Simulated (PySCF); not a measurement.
# C3H3IN2: NMR shieldings, spin-spin couplings, relativistic core levels

What do calculations give for the NMR shieldings, spin-spin couplings, relativistic core levels of C3H3IN2 (`Ic1ncc[nH]1`)?

Programs: PySCF 2.14.0, with routines of our own; each step states its level. All values are computed. Atoms count from 0.

### Step 1. The system as given

9 atoms, charge 0, multiplicity 1; geometry from: GFN2-xTB.

### Step 2. Geometry optimisation at PBE0-D3(BJ)/def2-SVP

The job: settings as JSON, then the geometry in Å.

```
{"job": {"xc": "PBE0", "basis": "def2-SVP", "d3": "d3bj", "grid": 1, "maxiter": 30, "shake": 0.01, "kind": "geom"}, "charge": 0, "multiplicity": 1}
I      3.150320     0.135380     0.269210
C      1.054350     0.237280     0.118290
N      0.317570     1.308480     0.247190
C     -0.914030     0.903400     0.081950
C     -0.989480    -0.447900    -0.167380
N      0.312010    -0.856280    -0.135110
H     -1.742450     1.601870     0.149870
H     -1.785160    -1.106150    -0.342500
H      0.654700    -1.793230    -0.255260
```

Command:

```
$ OMP_NUM_THREADS=1 python heavy_run.py task.json out
```

This one command runs all jobs of the session in turn.

Standard output:

```text
step   0  E = -522.91004026  max force = 0.056942
step   1  E = -522.91480007  max force = 0.013323
step   2  E = -522.91493056  max force = 0.007385
step   3  E = -522.91490463  max force = 0.007110
step   4  E = -522.91505777  max force = 0.001761
step   5  E = -522.91506885  max force = 0.001638
step   6  E = -522.91507600  max force = 0.000271
optimisation converged
```

Run time: 40 s. Hardware: 1 thread of Arm Neoverse V1, shared host; peak memory 0.46 GiB.

Step by step:

| step | energy from step 0 (eV) | largest force component (eV/Å) |
| --- | --- | --- |
| 0 | 0.0000 | 2.9281 |
| 1 | -0.1295 | 0.6851 |
| 2 | -0.1331 | 0.3798 |
| 3 | -0.1324 | 0.3656 |
| 4 | -0.1365 | 0.0906 |
| 5 | -0.1368 | 0.0842 |
| 6 | -0.1370 | 0.0139 |

Close pairs (by a distance rule), those that changed most:

```
 bond  before (Å)  after (Å)  change (Å)
N2–C3       1.307      1.369      +0.062
C4–H7       1.047      1.087      +0.040
I0–C1       2.104      2.077      -0.026
C1–N5       1.346      1.360      +0.014
C4–N5       1.364      1.372      +0.008
N5–H8       1.005      1.012      +0.007
C1–N2       1.306      1.301      -0.006
C3–H6       1.086      1.089      +0.003
```

The end geometry stands in the next job.

| at the end point | value |
| --- | --- |
| point group (found at 0.08 Å tolerance) | Cs |
| rotational constants (GHz, main isotopes) | 9.425, 1.014, 0.916 |
| dipole moment (D) | 3.62 |

### Step 3. NMR shieldings: PBE0/pcJ-1 I:dyall-v2z, spin–orbit

The job: settings as JSON, then the geometry in Å.

```
{"job": {"kind": "hnmr", "xc": "PBE0", "basis": {"default": "pcJ-1", "I": "dyall-v2z"}, "rel": "so"}, "charge": 0, "multiplicity": 1}
I      2.649947    -0.057492     0.561795
C      0.578953     0.043923     0.434035
N     -0.147114     1.115021     0.567347
C     -1.440661     0.696184     0.404221
C     -1.482632    -0.656565     0.167973
N     -0.172088    -1.063194     0.190184
H     -2.275892     1.392205     0.464971
H     -2.303077    -1.347214    -0.009742
H      0.177711    -2.002621     0.054723
```

With the program's defaults for keys left out, this is: PBE0/pcJ-1 I:dyall-v2z GIAO NMR shielding, X2C with spin-orbit coupling, screened-nuclear two-electron part, Gaussian nuclei, gas phase.

Standard output:

```text
spin-free SCF
coarse grid: 41224 points
cycle   1  E = -7340.7512507428  dE =  8.824e-01  |g| = 4.845e-01  |ddm| = 3.015e+00
cycle   2  E = -7340.6453031664  dE =  1.059e-01  |g| = 8.274e-01  |ddm| = 1.170e+00
cycle   3  E = -7340.7991564109  dE = -1.539e-01  |g| = 1.006e-01  |ddm| = 7.521e-01
cycle   4  E = -7340.8006481958  dE = -1.492e-03  |g| = 5.489e-02  |ddm| = 9.666e-02
cycle   5  E = -7340.8011901848  dE = -5.420e-04  |g| = 1.414e-02  |ddm| = 4.344e-02
cycle   6  E = -7340.8012323284  dE = -4.214e-05  |g| = 4.898e-03  |ddm| = 1.681e-02
cycle   7  E = -7340.8012368404  dE = -4.512e-06  |g| = 1.566e-03  |ddm| = 5.271e-03
final grid: 85768 points
cycle   8  E = -7340.8019761895  dE = -2.770e-06  |g| = 4.299e-03  |ddm| = 3.970e-03
cycle   9  E = -7340.8019726962  dE =  3.493e-06  |g| = 4.616e-03  |ddm| = 6.759e-03
cycle  10  E = -7340.8019771580  dE = -4.462e-06  |g| = 1.592e-03  |ddm| = 5.690e-03
cycle  11  E = -7340.8019777645  dE = -6.065e-07  |g| = 4.057e-04  |ddm| = 1.557e-03
cycle  12  E = -7340.8019777947  dE = -3.024e-08  |g| = 3.054e-05  |ddm| = 3.021e-04
cycle  13  E = -7340.8019777949  dE = -1.528e-10  |g| = 3.491e-06  |ddm| = 2.046e-05
converged SCF energy = -7340.8019777949
two-component SCF
cycle   1  E = -7339.8690765227  dE = -7.340e+03  |FDS-SDF| = 1.219e+02
cycle   2  E = -7342.0361795622  dE = -2.167e+00  |FDS-SDF| = 3.992e-01
cycle   3  E = -7342.0370733261  dE = -8.938e-04  |FDS-SDF| = 1.529e-02
cycle   4  E = -7342.0371387136  dE = -6.539e-05  |FDS-SDF| = 8.022e-03
cycle   5  E = -7342.0371492519  dE = -1.054e-05  |FDS-SDF| = 2.283e-03
cycle   6  E = -7342.0371542891  dE = -5.037e-06  |FDS-SDF| = 9.011e-04
cycle   7  E = -7342.0371548153  dE = -5.262e-07  |FDS-SDF| = 4.145e-04
cycle   8  E = -7342.0371548715  dE = -5.616e-08  |FDS-SDF| = 1.247e-04
cycle   9  E = -7342.0371548763  dE = -4.817e-09  |FDS-SDF| = 4.863e-05
converged, E = -7342.0371548763

Field gradients (au) and densities at the nuclei (bohr^-3)
atom        Vxx        Vyy        Vzz        centre      nuclear mean
  0 I     -6.3495    -6.6062    12.9558     246058.076     238252.106
  1 C     -0.0859    -0.1176     0.2034        125.848        125.846
  2 N      0.4508     0.4763    -0.9271        204.745        204.740
  3 C      0.0568     0.1068    -0.1636        125.851        125.849
  4 C      0.0207     0.2052    -0.2259        125.842        125.840
  5 N      0.2953     0.3508    -0.6462        204.190        204.185
  6 H     -0.1384    -0.1656     0.3041          0.471          0.471
  7 H     -0.1357    -0.1721     0.3078          0.466          0.466
  8 H     -0.1614    -0.2218     0.3832          0.461          0.461
without picture change
  0 I                           14.0628                    537969.838

Core orbital energies (eV)
atom   shell        mean    spread
  0 I  1s       -33019.143   0.000
  0 I  2s        -5126.497   0.000
  0 I  3s        -1045.493   0.000
  0 I  4s         -187.947   0.000
  0 I  5s          -19.896   0.000
  0 I  2p1/2     -4806.320   0.000
  0 I  2p3/2     -4508.131   0.038
  0 I  3p1/2      -912.982   0.000
  0 I  3p3/2      -856.283   0.110
  0 I  4p1/2      -141.134   0.000
  0 I  4p3/2      -130.043   0.279
  0 I  3d3/2      -623.556   0.110
  0 I  3d5/2      -611.793   0.143
  0 I  4d3/2       -54.353   0.344
  0 I  4d5/2       -52.588   0.462

Shielding tensors (ppm)
atom      isotropic    diamagn.    paramagn.     s11        s22        s33       span
  0 I      4829.35     5086.07     -256.72    3906.28    4219.95    6361.83    2455.56
  1 C       107.14      252.16     -145.02     -13.81     151.22     184.01     197.83
  2 N       -52.96      327.04     -379.99    -251.67    -119.25     212.05     463.72
  3 C        47.74      255.40     -207.66     -31.46      44.66     130.02     161.48
  4 C        60.94      253.90     -192.96     -18.62      59.59     141.85     160.47
  5 N        69.60      326.76     -257.15     -39.61     115.03     133.39     173.00
  6 H        24.19       29.45       -5.26      21.61      24.67      26.29       4.68
  7 H        24.36       29.12       -4.76      22.37      23.92      26.80       4.43
  8 H        23.43       31.40       -7.97      16.81      24.76      28.72      11.91
```

Run time: 3.8 min. Hardware: 1 thread of Arm Neoverse V1, shared host; peak memory 1.6 GiB.

In short:

```
                       quantity       value
energy from spin-orbit coupling  -1.2352 Eh
```

### Step 4. Spin-spin couplings: PBE0/pcJ-1 I:dyall-v2z, spin–orbit

The job, as its differences from that of step 3:

```diff
@@ -1,2 +1,2 @@
-{"job": {"kind": "hnmr", "xc": "PBE0", "basis": {"default": "pcJ-1", "I": "dyall-v2z"}, "rel": "so"}, "charge": 0, "multiplicity": 1}
+{"job": {"kind": "hj", "xc": "PBE0", "basis": {"default": "pcJ-1", "I": "dyall-v2z"}, "rel": "so", "atoms": [0]}, "charge": 0, "multiplicity": 1}
 I      2.649947    -0.057492     0.561795
```

Method: PBE0/pcJ-1 I:dyall-v2z indirect spin-spin coupling, X2C with spin-orbit coupling, screened-nuclear two-electron part, Gaussian nuclei, gas phase.

Standard output:

```text
spin-free SCF
coarse grid: 41224 points
cycle   1  E = -7340.7512507428  dE =  8.824e-01  |g| = 4.845e-01  |ddm| = 3.015e+00
cycle   2  E = -7340.6453031664  dE =  1.059e-01  |g| = 8.274e-01  |ddm| = 1.170e+00
cycle   3  E = -7340.7991564109  dE = -1.539e-01  |g| = 1.006e-01  |ddm| = 7.521e-01
cycle   4  E = -7340.8006481958  dE = -1.492e-03  |g| = 5.489e-02  |ddm| = 9.666e-02
cycle   5  E = -7340.8011901848  dE = -5.420e-04  |g| = 1.414e-02  |ddm| = 4.344e-02
cycle   6  E = -7340.8012323284  dE = -4.214e-05  |g| = 4.898e-03  |ddm| = 1.681e-02
cycle   7  E = -7340.8012368404  dE = -4.512e-06  |g| = 1.566e-03  |ddm| = 5.271e-03
final grid: 85768 points
cycle   8  E = -7340.8019761895  dE = -2.770e-06  |g| = 4.299e-03  |ddm| = 3.970e-03
cycle   9  E = -7340.8019726962  dE =  3.493e-06  |g| = 4.616e-03  |ddm| = 6.759e-03
cycle  10  E = -7340.8019771580  dE = -4.462e-06  |g| = 1.592e-03  |ddm| = 5.690e-03
cycle  11  E = -7340.8019777645  dE = -6.065e-07  |g| = 4.057e-04  |ddm| = 1.557e-03
cycle  12  E = -7340.8019777947  dE = -3.024e-08  |g| = 3.054e-05  |ddm| = 3.021e-04
cycle  13  E = -7340.8019777949  dE = -1.528e-10  |g| = 3.491e-06  |ddm| = 2.046e-05
converged SCF energy = -7340.8019777949
two-component SCF
cycle   1  E = -7339.8690765227  dE = -7.340e+03  |FDS-SDF| = 1.219e+02
cycle   2  E = -7342.0361795622  dE = -2.167e+00  |FDS-SDF| = 3.992e-01
cycle   3  E = -7342.0370733261  dE = -8.938e-04  |FDS-SDF| = 1.529e-02
cycle   4  E = -7342.0371387136  dE = -6.539e-05  |FDS-SDF| = 8.022e-03
cycle   5  E = -7342.0371492519  dE = -1.054e-05  |FDS-SDF| = 2.283e-03
cycle   6  E = -7342.0371542891  dE = -5.037e-06  |FDS-SDF| = 9.011e-04
cycle   7  E = -7342.0371548153  dE = -5.262e-07  |FDS-SDF| = 4.145e-04
cycle   8  E = -7342.0371548715  dE = -5.616e-08  |FDS-SDF| = 1.247e-04
cycle   9  E = -7342.0371548763  dE = -4.817e-09  |FDS-SDF| = 4.863e-05
converged, E = -7342.0371548763

Indirect spin-spin couplings
  i        j     bonds      J/Hz   K/1e19 T2/J   anisotropy/Hz
  0 127I    1  13C    1     -257.74     -423.47       194.5
  0 127I    2  15N    2       -8.76       35.71       -54.9
  0 127I    3  13C    3       -5.92       -9.73        36.8
  0 127I    4  13C    3      -12.98      -21.32       -19.6
  0 127I    5  15N    2        8.57      -34.91       -52.4
  0 127I    6   1H    4       -2.21       -0.91         5.1
  0 127I    7   1H    4       -2.67       -1.10         6.9
  0 127I    8   1H    3       -3.44       -1.42        -8.6
```

It took 3.1 min on 1 thread of Arm Neoverse V1, shared host; peak memory 1.2 GiB.

Key values:

| quantity | value |
| --- | --- |
| energy from spin-orbit coupling | -1.2352 Eh |

### Step 5. Relativistic core levels: PBE0/pcJ-1 I:dyall-v2z, spin–orbit

The job, as its differences from that of step 4:

```diff
@@ -1,2 +1,2 @@
-{"job": {"kind": "hj", "xc": "PBE0", "basis": {"default": "pcJ-1", "I": "dyall-v2z"}, "rel": "so", "atoms": [0]}, "charge": 0, "multiplicity": 1}
+{"job": {"kind": "hxps", "xc": "PBE0", "basis": {"default": "pcJ-1", "I": "dyall-v2z"}, "rel": "so", "holes": [[0, "3d"], [0, "4d"]]}, "charge": 0, "multiplicity": 1}
 I      2.649947    -0.057492     0.561795
```

Level: PBE0/pcJ-1 I:dyall-v2z core ionisation, delta-SCF with one localised hole, X2C with spin-orbit coupling, screened-nuclear two-electron part, Gaussian nuclei, gas phase.

Standard output:

```text
spin-free SCF
coarse grid: 41224 points
cycle   1  E = -7340.7512507428  dE =  8.824e-01  |g| = 4.845e-01  |ddm| = 3.015e+00
cycle   2  E = -7340.6453031664  dE =  1.059e-01  |g| = 8.274e-01  |ddm| = 1.170e+00
cycle   3  E = -7340.7991564109  dE = -1.539e-01  |g| = 1.006e-01  |ddm| = 7.521e-01
cycle   4  E = -7340.8006481958  dE = -1.492e-03  |g| = 5.489e-02  |ddm| = 9.666e-02
cycle   5  E = -7340.8011901848  dE = -5.420e-04  |g| = 1.414e-02  |ddm| = 4.344e-02
cycle   6  E = -7340.8012323284  dE = -4.214e-05  |g| = 4.898e-03  |ddm| = 1.681e-02
cycle   7  E = -7340.8012368404  dE = -4.512e-06  |g| = 1.566e-03  |ddm| = 5.271e-03
final grid: 85768 points
cycle   8  E = -7340.8019761895  dE = -2.770e-06  |g| = 4.299e-03  |ddm| = 3.970e-03
cycle   9  E = -7340.8019726962  dE =  3.493e-06  |g| = 4.616e-03  |ddm| = 6.759e-03
cycle  10  E = -7340.8019771580  dE = -4.462e-06  |g| = 1.592e-03  |ddm| = 5.690e-03
cycle  11  E = -7340.8019777645  dE = -6.065e-07  |g| = 4.057e-04  |ddm| = 1.557e-03
cycle  12  E = -7340.8019777947  dE = -3.024e-08  |g| = 3.054e-05  |ddm| = 3.021e-04
cycle  13  E = -7340.8019777949  dE = -1.528e-10  |g| = 3.491e-06  |ddm| = 2.046e-05
converged SCF energy = -7340.8019777949
two-component SCF
cycle   1  E = -7339.8690765227  dE = -7.340e+03  |FDS-SDF| = 1.219e+02
cycle   2  E = -7342.0361795622  dE = -2.167e+00  |FDS-SDF| = 3.992e-01
cycle   3  E = -7342.0370733261  dE = -8.938e-04  |FDS-SDF| = 1.529e-02
cycle   4  E = -7342.0371387136  dE = -6.539e-05  |FDS-SDF| = 8.022e-03
cycle   5  E = -7342.0371492519  dE = -1.054e-05  |FDS-SDF| = 2.283e-03
cycle   6  E = -7342.0371542891  dE = -5.037e-06  |FDS-SDF| = 9.011e-04
cycle   7  E = -7342.0371548153  dE = -5.262e-07  |FDS-SDF| = 4.145e-04
cycle   8  E = -7342.0371548715  dE = -5.616e-08  |FDS-SDF| = 1.247e-04
cycle   9  E = -7342.0371548763  dE = -4.817e-09  |FDS-SDF| = 4.863e-05
converged, E = -7342.0371548763

Field gradients (au) and densities at the nuclei (bohr^-3)
atom        Vxx        Vyy        Vzz        centre      nuclear mean
  0 I     -6.3495    -6.6062    12.9558     246058.076     238252.106
  1 C     -0.0859    -0.1176     0.2034        125.848        125.846
  2 N      0.4508     0.4763    -0.9271        204.745        204.740
  3 C      0.0568     0.1068    -0.1636        125.851        125.849
  4 C      0.0207     0.2052    -0.2259        125.842        125.840
  5 N      0.2953     0.3508    -0.6462        204.190        204.185
  6 H     -0.1384    -0.1656     0.3041          0.471          0.471
  7 H     -0.1357    -0.1721     0.3078          0.466          0.466
  8 H     -0.1614    -0.2218     0.3832          0.461          0.461
without picture change
  0 I                           14.0628                    537969.838

Core orbital energies (eV)
atom   shell        mean    spread
  0 I  1s       -33019.143   0.000
  0 I  2s        -5126.497   0.000
  0 I  3s        -1045.493   0.000
  0 I  4s         -187.947   0.000
  0 I  5s          -19.896   0.000
  0 I  2p1/2     -4806.320   0.000
  0 I  2p3/2     -4508.131   0.038
  0 I  3p1/2      -912.982   0.000
  0 I  3p3/2      -856.283   0.110
  0 I  4p1/2      -141.134   0.000
  0 I  4p3/2      -130.043   0.279
  0 I  3d3/2      -623.556   0.110
  0 I  3d5/2      -611.793   0.143
  0 I  4d3/2       -54.353   0.344
  0 I  4d5/2       -52.588   0.462

hole in 3d5/2 of atom 0
cycle   1  E = -7318.3957586266  dE = -7.318e+03  |FDS-SDF| = 4.792e+00
cycle   2  E = -7318.6546972355  dE = -2.589e-01  |FDS-SDF| = 3.475e+00
cycle   3  E = -7319.0885717914  dE = -4.339e-01  |FDS-SDF| = 1.929e-01
cycle   4  E = -7319.0901537324  dE = -1.582e-03  |FDS-SDF| = 1.624e-01
cycle   5  E = -7319.0957114781  dE = -5.558e-03  |FDS-SDF| = 3.273e-02
cycle   6  E = -7319.0959136625  dE = -2.022e-04  |FDS-SDF| = 7.647e-03
cycle   7  E = -7319.0959278699  dE = -1.421e-05  |FDS-SDF| = 1.993e-03
cycle   8  E = -7319.0959294592  dE = -1.589e-06  |FDS-SDF| = 1.027e-03
cycle   9  E = -7319.0959300155  dE = -5.563e-07  |FDS-SDF| = 2.561e-04
cycle  10  E = -7319.0959301050  dE = -8.955e-08  |FDS-SDF| = 1.732e-04
converged, E = -7319.0959301050
hole in 4d5/2 of atom 0
cycle   1  E = -7339.7406368506  dE = -7.340e+03  |FDS-SDF| = 1.264e+00
cycle   2  E = -7339.8295087774  dE = -8.887e-02  |FDS-SDF| = 1.254e+00
cycle   3  E = -7339.9480132516  dE = -1.185e-01  |FDS-SDF| = 1.238e-01
cycle   4  E = -7339.9495722710  dE = -1.559e-03  |FDS-SDF| = 7.222e-02
cycle   5  E = -7339.9506517860  dE = -1.080e-03  |FDS-SDF| = 1.484e-02
cycle   6  E = -7339.9506917232  dE = -3.994e-05  |FDS-SDF| = 6.981e-03
cycle   7  E = -7339.9507031032  dE = -1.138e-05  |FDS-SDF| = 1.246e-03
cycle   8  E = -7339.9507036522  dE = -5.490e-07  |FDS-SDF| = 7.272e-04
cycle   9  E = -7339.9507039204  dE = -2.682e-07  |FDS-SDF| = 2.224e-04
cycle  10  E = -7339.9507039585  dE = -3.812e-08  |FDS-SDF| = 1.537e-04
converged, E = -7339.9507039585

Core binding energies (eV)
atom   line    delta-SCF   -orbital   splitting
  0 I  3d5/2     624.223     611.79    11.763
  0 I  4d5/2      56.668      52.59     1.765
```

It took 3.4 min on 1 thread of Arm Neoverse V1, shared host; peak memory 1.4 GiB.

In short:

```csv
quantity,value
energy from spin-orbit coupling,-1.2352 Eh
```

### Step 6. NMR shieldings: PBE0/pcJ-1 I:dyall-v2z, non-relativistic

The job, as its differences from that of step 5:

```diff
@@ -1,2 +1,2 @@
-{"job": {"kind": "hxps", "xc": "PBE0", "basis": {"default": "pcJ-1", "I": "dyall-v2z"}, "rel": "so", "holes": [[0, "3d"], [0, "4d"]]}, "charge": 0, "multiplicity": 1}
+{"job": {"kind": "hnmr", "xc": "PBE0", "basis": {"default": "pcJ-1", "I": "dyall-v2z"}, "rel": "nr"}, "charge": 0, "multiplicity": 1}
 I      2.649947    -0.057492     0.561795
```

Level: PBE0/pcJ-1 I:dyall-v2z GIAO NMR shielding, non-relativistic, Gaussian nuclei, gas phase.

Standard output:

```text
non-relativistic SCF
coarse grid: 41224 points
cycle   1  E = -7145.2444049035  dE = -2.439e+02  |g| = 8.526e+00  |ddm| = 3.804e+00
cycle   2  E = -7145.2516827072  dE = -7.278e-03  |g| = 2.447e+00  |ddm| = 1.571e+00
cycle   3  E = -7145.1877226869  dE =  6.396e-02  |g| = 1.432e+00  |ddm| = 1.882e+00
cycle   4  E = -7145.4228606370  dE = -2.351e-01  |g| = 6.437e-01  |ddm| = 1.409e+00
cycle   5  E = -7145.5124531869  dE = -8.959e-02  |g| = 9.876e-02  |ddm| = 5.600e-01
cycle   6  E = -7145.5138427400  dE = -1.390e-03  |g| = 3.920e-02  |ddm| = 1.142e-01
cycle   7  E = -7145.5141692647  dE = -3.265e-04  |g| = 1.168e-02  |ddm| = 3.707e-02
cycle   8  E = -7145.5141907646  dE = -2.150e-05  |g| = 3.501e-03  |ddm| = 1.052e-02
cycle   9  E = -7145.5141940927  dE = -3.328e-06  |g| = 6.202e-04  |ddm| = 4.234e-03
final grid: 85768 points
cycle  10  E = -7145.5143863894  dE =  7.084e-08  |g| = 9.810e-04  |ddm| = 1.625e-03
cycle  11  E = -7145.5143859691  dE =  4.203e-07  |g| = 1.586e-03  |ddm| = 2.317e-03
cycle  12  E = -7145.5143865865  dE = -6.174e-07  |g| = 1.588e-04  |ddm| = 1.527e-03
cycle  13  E = -7145.5143865901  dE = -3.679e-09  |g| = 7.962e-05  |ddm| = 1.791e-04
converged SCF energy = -7145.5143865901
check of the scalar solution
cycle   1  E = -7145.5143865901  dE = -7.146e+03  |FDS-SDF| = 7.962e-05
cycle   2  E = -7145.5143865896  dE =  4.511e-10  |FDS-SDF| = 9.405e-05
cycle   3  E = -7145.5143865911  dE = -1.467e-09  |FDS-SDF| = 9.446e-06
converged, E = -7145.5143865911

Field gradients (au) and densities at the nuclei (bohr^-3)
atom        Vxx        Vyy        Vzz        centre      nuclear mean
  0 I     -5.3869    -5.6091    10.9960     104143.520     103767.264
  1 C     -0.0912    -0.1150     0.2062        125.268        125.266
  2 N      0.4567     0.4738    -0.9306        203.460        203.454
  3 C      0.0561     0.1083    -0.1645        125.279        125.276
  4 C      0.0236     0.2038    -0.2274        125.271        125.268
  5 N      0.2928     0.3507    -0.6435        202.908        202.902
  6 H     -0.1385    -0.1656     0.3041          0.471          0.471
  7 H     -0.1358    -0.1720     0.3078          0.466          0.466
  8 H     -0.1613    -0.2219     0.3832          0.461          0.461

Core orbital energies (eV)
atom   shell        mean    spread
  0 I  1s       -31742.131   0.000
  0 I  2s        -4806.614   0.000
  0 I  3s         -978.070   0.000
  0 I  4s         -174.437   0.000
  0 I  5s          -18.715   0.000
  0 I  2p        -4514.373   0.056
  0 I  3p         -854.734   0.162
  0 I  4p         -130.695   0.416
  0 I  3d         -626.212   0.153
  0 I  4d          -55.805   0.498

Shielding tensors (ppm)
atom      isotropic    diamagn.    paramagn.     s11        s22        s33       span
  0 I      3576.06     5503.33    -1927.26    2520.25    2830.34    5377.60    2857.35
  1 C        57.47      252.61     -195.14     -14.12      75.55     110.98     125.11
  2 N       -54.98      328.58     -383.56    -252.92    -131.38     219.37     472.28
  3 C        45.65      256.30     -210.65     -30.75      39.41     128.28     159.04
  4 C        59.97      254.76     -194.79     -19.21      56.12     143.00     162.21
  5 N        68.61      328.30     -259.69     -47.31     115.12     138.02     185.32
  6 H        24.06       29.46       -5.39      21.13      24.76      26.30       5.17
  7 H        24.24       29.12       -4.89      21.84      23.94      26.93       5.10
  8 H        23.44       31.40       -7.96      16.87      24.73      28.72      11.85
```

Run time: 60 s. Hardware: 1 thread of Arm Neoverse V1, shared host; peak memory 1.3 GiB.

(Continued in part 2 of 2.)
